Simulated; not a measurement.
# NaZr2: which structure is lowest, part 3 of 3

2 trial structures of NaZr2 are relaxed, then compared.

DFT PBE, scalar-relativistic, plane waves, PAW. Earlier steps stand in the parts before.

## 8. The relaxation (candidate B)


Input file input.yaml:

```yaml
crystal:
  lattice:
    - [1.6045284034, 0.9263749056, 8.6335000861]
    - [-1.6045284034, 0.9263749056, 8.6335000861]
    - [0.0, -1.8527498113, 8.6335000861]
  atoms:
    - { symbol: Na, position: [0.0, 0.0, 0.0] }
    - { symbol: Zr, position: [0.7857352206, 0.7857352206, 0.7857352206] }
    - { symbol: Zr, position: [0.2142647794, 0.2142647794, 0.2142647794] }
basis:
  ecutwfc: 420
kpoints:
  mp_grid: { grid: [18, 18, 18] }
hamiltonian:
  xc: pbe
scf:
  occupations: { method: gaussian, width: 0.1 }
output:
  forces: true
  stress: true
  eigenvalues: true
relax:
  adjacent_minimum: "off"
  f_tol: 0.01
  max_steps: 80
  cell: { stress_tol: 0.05 }
```

Run with:

```bash
$ dft run input.yaml --threads 1 --pin off --max-ram 2560MiB --backend cpu --events-out ev --progress --plain --runs-dir out
```

Standard output:

```text
Warning: RAYON_NUM_THREADS=1 ignored (pool sized by the plan → 1); use --threads N
basis.fft_grid_basis auto: the FFT boxes are laid along the combinations [[1, 0, -1], [0, 1, -1], [0, 0, 1]] of the cell's own vectors, 3.209, 3.209 and 8.830 Å long. The dense box has 24×24×60 points. Along the cell's own vectors, as sized, it would have 60×60×60, 6.25 times as many. Of the 12 symmetry operations that the crystal satisfies within crystal.symmetry.tolerance (time reversal apart; of a slab, those that keep its plane) the dense box along the cell's own vectors carries 12, and the one as laid loses 8 of those. basis.fft_grid_basis: typed keeps the cell's own vectors: state it where this run's energies or levels are differenced outside the engine with another run's, or held beside a run that keeps those vectors.
Engine: dft, x86_64-unknown-linux-gnu
Pseudopotentials: kind: paw
Pseudopotential: Na, paw, valence charge 9, recommended cutoff 420 eV (normal), Na.paw
Pseudopotential: Zr, paw, valence charge 12, recommended cutoff 420 eV (normal), Zr.paw
Functional definition: PBE
  parameter kappa = 0.804
  parameter beta = 0.06672455060314922
  exchange = pbe_x(kappa = kappa, mu = beta*pi^2/3)
  correlation = pbe_c(beta = beta)
Crystal: 3 atoms, lattice volume = 76.997 Å³
Basis set: ecut = 420 eV, 1535 PW (Γ), FFT grids on a1−a3, a2−a3, a3, exchange–correlation on 48×48×120 points (8 copies of the dense FFT grid, shifted against one another)
Bands: 21, of which v1, the nominal top of the filled ones, is band 17 counted from 1 (16 counted from 0)
Symmetry: 12 space group operations
Space group: R-3m (ITA 166), of the structure as read, at distance tolerance 4.3e-5 Å
k-points: 580 of 5832
Non-local potential: Na, projectors of the file, l = 0: 3, l = 1: 2, l = 2: 1
Non-local potential: Zr, projectors of the file, l = 0: 3, l = 1: 2, l = 2: 2, l = 3: 2
PAW form: soft (Blöchl's): semilocal exchange-correlation on the pseudo side does not see the compensation charge
PAW one-centre angular grid: Na, 110 points (default); XC on 64 Gauss nodes
PAW one-centre angular grid: Zr, 590 points (default); XC on 64 Gauss nodes
Initial density: superposition of atomic densities (neutral atoms: chi_scale 0, normalization atom), corrected by the library's trained network
Initial wavefunctions: pseudopotential atomic-orbital guess
Functional: x = pbe(κ = 0.804, μ = 0.2195149727645171), c = pbe(β = 0.06672455060314922)
SCF iter   1: F=—  HF=-9853.309488 eV  |F-HF|=—  |Δ(HF+E_count)|=         —  Δρ=5.18e-3  dr2=5.90e-2  ethr=1.77e-3  ⟨swp⟩=4.4  Hψ=45393  notcnv=0
preconditioner: auto → Kerker (q_TF=auto, 2.369 Å⁻¹)  [metal: Δε(μ)=0.003 eV  Ē_g=2.809 eV  σ=0.100 eV  W_gap=0.02  n_scr=18 (ndim 8)  ℏωp=12.7 eV  f_vac=0.000  D(μ)=2.90/eV (n_scr^D=30)]
SCF iter   2: F=—  HF=-9853.305192 eV  |F-HF|=—  |Δ(HF+E_count)|=   4.30e-3  Δρ=2.97e-3  dr2=2.23e-2  ethr=1.79e-4  ⟨swp⟩=1.0  Hψ=16822  notcnv=0
SCF iter   3: F=—  HF=-9853.303201 eV  |F-HF|=—  |Δ(HF+E_count)|=   1.99e-3  Δρ=4.04e-4  dr2=2.75e-4  ethr=6.77e-5  ⟨swp⟩=2.0  Hψ=14091  notcnv=0
SCF iter   4: F=—  HF=-9853.303197 eV  |F-HF|=—  |Δ(HF+E_count)|=   3.97e-6  Δρ=1.66e-4  dr2=2.06e-5  ethr=8.34e-7  ⟨swp⟩=2.0  Hψ=16336  notcnv=0
SCF iter   5: F=—  HF=-9853.303183 eV  |F-HF|=—  |Δ(HF+E_count)|=   1.40e-5  Δρ=5.26e-5  dr2=3.70e-6  ethr=6.24e-8  ⟨swp⟩=2.0  Hψ=20401  notcnv=0
SCF iter   6: F=—  HF=-9853.303183 eV  |F-HF|=—  |Δ(HF+E_count)|=   4.41e-7  Δρ=1.68e-5  dr2=5.47e-7  ethr=1.12e-8  ⟨swp⟩=2.2  Hψ=15385  notcnv=0
SCF iter   7: F=—  HF=-9853.303183 eV  |F-HF|=—  |Δ(HF+E_count)|=  4.40e-10  Δρ=4.47e-6  dr2=1.14e-7  ethr=3.03e-10  ⟨swp⟩=4.4  Hψ=44216  notcnv=0
SCF iter   8: F=-9853.303183 eV  HF=-9853.303183 eV  |F-HF|=3.49e-9  |Δ(HF+E_count)|=   1.90e-8  Δρ=1.72e-6  dr2=6.45e-9  ethr=3.03e-10  ⟨swp⟩=3.0  Hψ=33764  notcnv=0
SCF 1 converged in 8 iterations: F = -9853.303183 eV  dr2 = 6.45e-9
relax step   1: F+E_penalty+E_count = -9853.30318326 eV  Δ(F+E_penalty+E_count) = +0.000e0 eV  max|allowed force component| = 1.034e-1 eV/Å  Δτ_max = 0.0000 Å  P = -0.123 GPa  Ω = 76.997 Å³  (8 SCF iters, dr2 threshold 1.00e-7 eV, accepted)
Crystal: 3 atoms, lattice volume = 76.909 Å³
Initial density: handed on by an earlier stage of this run
Initial wavefunctions: those handed on with the density
iter 1 solved again at ethr=5.19e-5 eV; its pass at ethr=3.10e-3 eV (dr2=1.71e-2 eV) is discarded
SCF iter   1: F=—  HF=-9853.304434 eV  |F-HF|=—  |Δ(HF+E_count)|=         —  Δρ=1.74e-3  dr2=1.72e-2  ethr=5.19e-5  ⟨swp⟩=1.0  Hψ=56222  notcnv=0
preconditioner: auto → Kerker (q_TF=auto, 2.369 Å⁻¹)  [metal: Δε(μ)=0.002 eV  Ē_g=2.841 eV  σ=0.100 eV  W_gap=0.01  n_scr=18 (ndim 8)  ℏωp=12.7 eV  f_vac=0.000  D(μ)=2.73/eV (n_scr^D=24)]
SCF iter   2: F=—  HF=-9853.303012 eV  |F-HF|=—  |Δ(HF+E_count)|=   1.42e-3  Δρ=1.04e-3  dr2=7.12e-3  ethr=5.19e-5  ⟨swp⟩=1.0  Hψ=12180  notcnv=0
SCF iter   3: F=—  HF=-9853.302074 eV  |F-HF|=—  |Δ(HF+E_count)|=   9.38e-4  Δρ=1.55e-4  dr2=8.35e-5  ethr=2.16e-5  ⟨swp⟩=2.0  Hψ=14216  notcnv=0
SCF iter   4: F=—  HF=-9853.302048 eV  |F-HF|=—  |Δ(HF+E_count)|=   2.57e-5  Δρ=5.44e-5  dr2=8.00e-6  ethr=2.53e-7  ⟨swp⟩=2.0  Hψ=13410  notcnv=0
SCF iter   5: F=—  HF=-9853.302047 eV  |F-HF|=—  |Δ(HF+E_count)|=   1.64e-6  Δρ=2.34e-5  dr2=5.59e-7  ethr=2.43e-8  ⟨swp⟩=2.0  Hψ=21701  notcnv=0
SCF iter   6: F=-9853.302046 eV  HF=-9853.302046 eV  |F-HF|=3.50e-8  |Δ(HF+E_count)|=   2.18e-7  Δρ=9.41e-6  dr2=9.14e-8  ethr=9.09e-10  ⟨swp⟩=4.8  Hψ=49204  notcnv=0
SCF 2 converged in 6 iterations: F = -9853.302046 eV  dr2 = 9.14e-8
relax step   2: F+E_penalty+E_count = -9853.30204641 eV  Δ(F+E_penalty+E_count) = +1.137e-3 eV  max|allowed force component| = 1.556e-1 eV/Å  Δτ_max = 0.0222 Å  P = +0.532 GPa  Ω = 76.909 Å³  energy of the carried Pulay correction = +6.194e-6 eV  (6 SCF iters, dr2 threshold 3.00e-7 eV, rejected (line search))
Crystal: 3 atoms, lattice volume = 77.128 Å³
Basis set: ecut = 420 eV, 1541 PW (Γ), FFT grids on a1−a3, a2−a3, a3, exchange–correlation on 48×48×120 points (8 copies of the dense FFT grid, shifted against one another)
iter 1 solved again at ethr=1.99e-5 eV; its pass at ethr=3.10e-3 eV (dr2=6.58e-3 eV) is discarded
SCF iter   1: F=—  HF=-9853.305143 eV  |F-HF|=—  |Δ(HF+E_count)|=         —  Δρ=1.03e-3  dr2=6.61e-3  ethr=1.99e-5  ⟨swp⟩=1.0  Hψ=55106  notcnv=0
preconditioner: auto → Kerker (q_TF=auto, 2.368 Å⁻¹)  [metal: Δε(μ)=0.002 eV  Ē_g=2.818 eV  σ=0.100 eV  W_gap=0.01  n_scr=18 (ndim 8)  ℏωp=12.7 eV  f_vac=0.000  D(μ)=2.83/eV (n_scr^D=30)]
SCF iter   2: F=—  HF=-9853.304612 eV  |F-HF|=—  |Δ(HF+E_count)|=   5.30e-4  Δρ=6.21e-4  dr2=2.76e-3  ethr=1.99e-5  ⟨swp⟩=1.0  Hψ=12180  notcnv=0
SCF iter   3: F=—  HF=-9853.304255 eV  |F-HF|=—  |Δ(HF+E_count)|=   3.57e-4  Δρ=9.58e-5  dr2=3.54e-5  ethr=8.37e-6  ⟨swp⟩=2.0  Hψ=14057  notcnv=0
SCF iter   4: F=—  HF=-9853.304233 eV  |F-HF|=—  |Δ(HF+E_count)|=   2.19e-5  Δρ=3.41e-5  dr2=3.09e-6  ethr=1.07e-7  ⟨swp⟩=2.0  Hψ=13588  notcnv=0
SCF iter   5: F=—  HF=-9853.304234 eV  |F-HF|=—  |Δ(HF+E_count)|=   1.02e-6  Δρ=1.43e-5  dr2=2.18e-7  ethr=9.36e-9  ⟨swp⟩=2.0  Hψ=16624  notcnv=0
SCF iter   6: F=—  HF=-9853.304234 eV  |F-HF|=—  |Δ(HF+E_count)|=   8.06e-8  Δρ=6.11e-6  dr2=3.53e-8  ethr=6.60e-10  ⟨swp⟩=2.0  Hψ=21190  notcnv=0
SCF iter   7: F=—  HF=-9853.304234 eV  |F-HF|=—  |Δ(HF+E_count)|=   7.04e-9  Δρ=1.26e-6  dr2=2.15e-9  ethr=1.07e-10  ⟨swp⟩=2.1  Hψ=20137  notcnv=0
SCF iter   8: F=—  HF=-9853.304234 eV  |F-HF|=—  |Δ(HF+E_count)|=  1.82e-11  Δρ=2.38e-7  dr2=4.46e-11  ethr=6.53e-12  ⟨swp⟩=2.2  Hψ=16826  notcnv=0
SCF iter   9: F=-9853.304234 eV  HF=-9853.304234 eV  |F-HF|=3.64e-12  |Δ(HF+E_count)|=  1.64e-11  Δρ=5.69e-8  dr2=2.93e-12  ethr=1.00e-12  ⟨swp⟩=5.0  Hψ=53172  notcnv=0
SCF 3 converged in 9 iterations: F = -9853.304234 eV  dr2 = 2.93e-12
relax step   3: F+E_penalty+E_count = -9853.30423422 eV  Δ(F+E_penalty+E_count) = -1.051e-3 eV  max|allowed force component| = 4.275e-3 eV/Å  Δτ_max = 0.0101 Å  P = +0.040 GPa  Ω = 77.128 Å³  energy of the carried Pulay correction = -9.305e-6 eV  (9 SCF iters, accepted)
Initial wavefunctions: pseudopotential atomic-orbital guess (no wavefunctions were taken with the density)
iter 1 solved again at ethr=3.77e-8 eV; its pass at ethr=3.10e-3 eV (dr2=1.24e-5 eV) is discarded
SCF iter   1: F=—  HF=-9853.304208 eV  |F-HF|=—  |Δ(HF+E_count)|=         —  Δρ=9.84e-5  dr2=1.55e-7  ethr=3.77e-8  ⟨swp⟩=3.0  Hψ=84423  notcnv=0
preconditioner: auto → Kerker (q_TF=auto, 2.368 Å⁻¹)  [metal: Δε(μ)=0.006 eV  Ē_g=2.821 eV  σ=0.100 eV  W_gap=0.03  n_scr=18 (ndim 8)  ℏωp=12.7 eV  f_vac=0.000  D(μ)=2.81/eV (n_scr^D=30)]
SCF iter   2: F=—  HF=-9853.304230 eV  |F-HF|=—  |Δ(HF+E_count)|=   2.29e-5  Δρ=4.98e-5  dr2=4.03e-8  ethr=4.70e-10  ⟨swp⟩=2.0  Hψ=21791  notcnv=0
SCF iter   3: F=—  HF=-9853.304243 eV  |F-HF|=—  |Δ(HF+E_count)|=   1.30e-5  Δρ=4.54e-7  dr2=7.12e-10  ethr=1.22e-10  ⟨swp⟩=2.0  Hψ=16526  notcnv=0
SCF iter   4: F=—  HF=-9853.304243 eV  |F-HF|=—  |Δ(HF+E_count)|=  1.49e-10  Δρ=2.84e-7  dr2=4.17e-10  ethr=2.16e-12  ⟨swp⟩=1.0  Hψ=12180  notcnv=0
SCF iter   5: F=—  HF=-9853.304243 eV  |F-HF|=—  |Δ(HF+E_count)|=  2.00e-11  Δρ=1.26e-7  dr2=4.27e-11  ethr=1.26e-12  ⟨swp⟩=1.8  Hψ=12908  notcnv=0
iter 6 did not close the SCF: its close was put off for the readings that it lacked (scf_convergence_deferred on its scf_iter line)
SCF iter   6: F=-9853.304243 eV  HF=-9853.304243 eV  |F-HF|=1.09e-11  |Δ(HF+E_count)|=  7.28e-12  Δρ=4.12e-8  dr2=1.24e-11  ethr=1.00e-12  ⟨swp⟩=1.0  Hψ=12180  notcnv=0
iter 7 did not close the SCF: its close was put off for the readings that it lacked (scf_convergence_deferred on its scf_iter line)
SCF iter   7: F=-9853.304243 eV  HF=-9853.304243 eV  |F-HF|=3.64e-12  |Δ(HF+E_count)|=  5.46e-12  Δρ=1.46e-8  dr2=2.77e-13  ethr=1.00e-12  ⟨swp⟩=1.0  Hψ=12180  notcnv=0
iter 8 did not close the SCF: its close was put off for the readings that it lacked (scf_convergence_deferred on its scf_iter line)
SCF iter   8: F=-9853.304243 eV  HF=-9853.304243 eV  |F-HF|=0.00e0  |Δ(HF+E_count)|=  3.64e-12  Δρ=5.00e-9  dr2=5.04e-14  ethr=1.00e-12  ⟨swp⟩=1.0  Hψ=12180  notcnv=0
iter 9 did not close the SCF: its close was put off for the readings that it lacked (scf_convergence_deferred on its scf_iter line)
SCF iter   9: F=-9853.304243 eV  HF=-9853.304243 eV  |F-HF|=1.82e-12  |Δ(HF+E_count)|=  1.82e-12  Δρ=7.22e-10  dr2=5.20e-16  ethr=1.00e-12  ⟨swp⟩=1.0  Hψ=12180  notcnv=0
SCF iter  10: F=-9853.304243 eV  HF=-9853.304243 eV  |F-HF|=0.00e0  |Δ(HF+E_count)|=    0.00e0  Δρ=1.59e-10  dr2=3.97e-17  ethr=1.00e-12  ⟨swp⟩=2.0  Hψ=27985  notcnv=0
SCF 4 converged in 10 iterations: F = -9853.304243 eV  dr2 = 3.97e-17
relax step   4: F+E_penalty+E_count = -9853.30424349 eV  Δ(F+E_penalty+E_count) = -9.266e-6 eV  max|allowed force component| = 4.280e-3 eV/Å  Δτ_max = 0.0000 Å  P = +0.040 GPa  Ω = 77.128 Å³  stress off target by 4.11e-2 GPa  SCF on the basis re-selected at this cell (its energy is not comparable with the rows above)  (10 SCF iters)
basis re-selected at this cell: Δ(F+E_penalty+E_count) = -9.266e-6 eV, ΔP = +0.000 GPa vs the last step (what re-selecting the basis moved, of the pressure what is left beyond the Pulay correction that the steps carried, after the strain that the cell walked since its last selection, with what the two solves' SCF thresholds leave and, on support functions, any second-order correction that the steps lacked; it is no measure of the basis error at this ecutwfc). This SCF's stress stands 4.11e-2 GPa from its target on what of the cell is left free (relax.cell.stress_tol is 5.00e-2 GPa) and its largest allowed force component is 4.28e-3 eV/Å (relax.f_tol is 1.00e-2 eV/Å): within both
SCF converged after 10 iterations
Free energy (F): -9853.304243 eV
Harris-Foulkes:  -9853.304243 eV  (|F-HF|=0.00e0)
Internal energy: -9853.290190 eV  (E = F + TS)
E sigma→0 (E₀):  -9853.297217 eV
Entropy (-TS):   -0.014054 eV (-4.685 meV/atom)
Fermi energy:    9.374012 eV
--- Per-component energies (eV) ---
  E_band       = -473.637339
  E_kinetic    = 784.128263
  E_local      = -2942.609456  (includes V_loc(G=0)·N_el)
  E_nonlocal   = 277.107308
  E_hartree    = 1019.219812
  E_xc         = -360.631171
  E_vxc        = -429.730920  (∫ρ·V_xc dr)
  E_paw        = -6171.450784  (= ΣΔE_a)
  E_vpaw       = -200.972182  (= ΣTr[D̂ρ^β])
  E_aug_tail   = 0.000024  (compensation charges beyond the density's cutoff)
  E_ewald      = -2459.054187
  E_smearing   = -0.014054  (= −TS)
  E_closure    = 0.000000  (closes the sum)
  Σ components = -9853.304243   (vs F -9853.304243, Δ=0.00e0)
--- Forces (eV/Å), atoms counted from 1 ---
  atom   1  Na     0.00000000     0.00000000    -0.00000000
  atom   2  Zr     0.00000000    -0.00000000     0.00427970
  atom   3  Zr    -0.00000000     0.00000000    -0.00427970
  max |Σ_I F_I| component: 8.67e-19 eV/Å
--- Stress (GPa, compression-positive) ---
        0.039020      -0.000000       0.000000
       -0.000000       0.039020      -0.000000
        0.000000      -0.000000       0.041120
  P = ⅓ Tr σ = 0.0397 GPa (0.397 kbar)
--- Band table (eV; the first three rows and the last of 580) ---
  k-point 0: bands = ["-43.0226", "-39.5731", "-39.4591", "-17.9496", "-17.3006", "-17.1970", "-17.1970", "-17.0937", "-17.0937", "-14.9194", "-14.9194", "-14.8964", "4.3440", "5.9911", "7.1232", "8.6071", "10.1970", "10.1970", "10.3061", "10.4394", "10.4394"]
  k-point 1: bands = ["-43.0223", "-39.5697", "-39.4572", "-17.9437", "-17.3147", "-17.2063", "-17.2036", "-17.1149", "-17.0973", "-14.9232", "-14.9203", "-14.8958", "4.4299", "6.0774", "7.1723", "8.6029", "10.0878", "10.2598", "10.2707", "10.3963", "10.5011"]
  k-point 2: bands = ["-43.0214", "-39.5596", "-39.4516", "-17.9270", "-17.3639", "-17.2255", "-17.2224", "-17.1742", "-17.1080", "-14.9339", "-14.9227", "-14.8941", "4.6800", "6.3242", "7.3088", "8.5792", "9.8191", "10.1114", "10.3063", "10.4793", "10.6795"]
  k-point 579: bands = ["-43.0226", "-39.5731", "-39.4591", "-17.9501", "-17.2998", "-17.1970", "-17.1970", "-17.0937", "-17.0937", "-14.9194", "-14.9194", "-14.8967", "4.5492", "5.5597", "7.0189", "9.2571", "10.1966", "10.1966", "10.4046", "10.4404", "10.4404"]
--- Relaxed structure (3 steps of the walk, 2 accepted, 1 SCFs on fresh bases) ---
  F+E_penalty+E_count = -9853.30424349 eV   max|allowed force component| = 4.280e-3 eV/Å   (the final SCF, on the basis selected at the relaxed cell)
  cell:  # Å, volume = 77.1283 Å³
    - [1.6049618151896765, 0.9266251360221437, 8.643584365117993]
    - [-1.6049618151896765, 0.9266251360221437, 8.643584365117993]
    - [-3.2426973897992913e-35, -1.8532502720943467, 8.643584365112627]
  atoms:
    - { symbol: Na, position: [-6.697644673625592e-20, -6.697644673625592e-20, -6.69764467344484e-20] }
    - { symbol: Zr, position: [0.786127080914334, 0.786127080914334, 0.7861270809143339] }
    - { symbol: Zr, position: [0.2138729190856662, 0.2138729190856662, 0.21387291908566616] }
```

It took 1.7 min on 1 thread of Intel Xeon 6975P-C (Granite Rapids), shared host; peak memory 1 GiB.

Relaxation path:

| step | E - E(step 1) (eV/cell) | largest force component (eV/Å) | pressure (GPa) | volume (Å³) |
| --- | --- | --- | --- | --- |
| 1 | 0.0000 | 0.1034 | -0.12 | 77.00 |
| 2 | 0.0011 | 0.1556 | 0.53 | 76.91 |
| 3 | -0.0011 | 0.0043 | 0.04 | 77.13 |
| 4 | -0.0011 | 0.0043 | 0.04 | 77.13 |

Step 1 is the start. Step 4 repeats the geometry before it on a plane-wave basis chosen anew for that cell, so its energy need not be comparable with the rows above. Step 2 was tried and not accepted.

Lengths and angles in the start's conventional setting:

|  | before | after | change |
| --- | --- | --- | --- |
| a (Å) | 3.209 | 3.210 | 0.0 % |
| b (Å) | 3.209 | 3.210 | 0.0 % |
| c (Å) | 25.901 | 25.931 | +0.1 % |
| volume (Å³/atom) | 25.67 | 25.71 | +0.2 % |
| shortest distance (Å) | 3.084 | 3.071 | -0.4 % |
| space group (0.01 Å) | R-3m | R-3m | same |

Forces and stress were held to the start's 12 operations: a distortion of lower symmetry was not tested.

## 9. Changing settings: mp_grid.grid [12, 12, 12]

Input file input.yaml:

```yaml
crystal:
  lattice:
    - [1.6049618152, 0.926625136, 8.6435843651]
    - [-1.6049618152, 0.926625136, 8.6435843651]
    - [0.0, -1.8532502721, 8.6435843651]
  atoms:
    - { symbol: Na, position: [0.0, 0.0, 0.0] }
    - { symbol: Zr, position: [0.7861270809, 0.7861270809, 0.7861270809] }
    - { symbol: Zr, position: [0.2138729191, 0.2138729191, 0.2138729191] }
basis:
  ecutwfc: 420
kpoints:
  mp_grid: { grid: [12, 12, 12] }
hamiltonian:
  xc: pbe
scf:
  occupations: { method: gaussian, width: 0.1 }
output:
  forces: true
  eigenvalues: true
  stress: true
```

Run with:

```bash
$ dft run input.yaml --threads 1 --pin off --max-ram 2560MiB --backend cpu --events-out ev --progress --plain --runs-dir out
```

Standard output (excerpt; [...] marks lines left out):

```text
Warning: RAYON_NUM_THREADS=1 ignored (pool sized by the plan → 1); use --threads N
[...]
[... 4 set-up lines as earlier in the session ...]
[...]
Crystal: 3 atoms, lattice volume = 77.128 Å³
[...]
Fermi energy:    9.382449 eV
[...]
--- Forces (eV/Å), atoms counted from 1 ---
  atom   1  Na     0.00000000     0.00000000     0.00000000
  atom   2  Zr     0.00000000     0.00000000    -0.02242641
  atom   3  Zr     0.00000000    -0.00000000     0.02242641
[...]
--- Stress (GPa, compression-positive) ---
       -0.007646      -0.000000       0.000000
        0.000000      -0.007646      -0.000000
        0.000000      -0.000000       0.167810
  P = ⅓ Tr σ = 0.0508 GPa (0.508 kbar)
--- Band table (eV; the first three rows and the last of 189) ---
[... band rows left out ...]
[...]
```

Run time: 8.6 s. Hardware: 1 thread of Intel Xeon 6975P-C (Granite Rapids), shared host; peak memory 0.54 GiB.

```
    run     ending  energy change  pressure (GPa)  gap (eV)  force (eV/Å)  cycles     time
 step 8  converged              0             0.0      0.00          0.00       -  1.7 min
variant  converged  +0.6 meV/atom             0.1      0.00          0.02       7    8.6 s
```

Changing the k-point mesh moves the energy by +0.6 meV/atom. The energy is not variational in the mesh, so the sign tells nothing.

## 10. Ranking

What follows sums up all 3 parts.

Formation energies count from the elements, computed with the same settings in runs not shown here.

```
candidate                                  start  space group at the end  atoms  volume (Å³/atom)  energy above the lowest (meV/atom)  gap on the mesh (eV)  formation energy (eV/atom)
        B  cadmium chloride type (R-3m, No. 166)                    R-3m      3             25.71                                 0.0                  0.00                      +0.263
        A          cuprite type (Pn-3m, No. 224)                   Pn-3m      6             30.15                              2385.1                  0.00                      +2.648
```

The lowest is B, in R-3m; A follows 2385 meV/atom higher. The ranking holds among these candidates alone. The lowest formation energy here, +0.26 eV/atom, is positive, so the elements lie lower than the structures tried; another structure of the compound can lie lower.
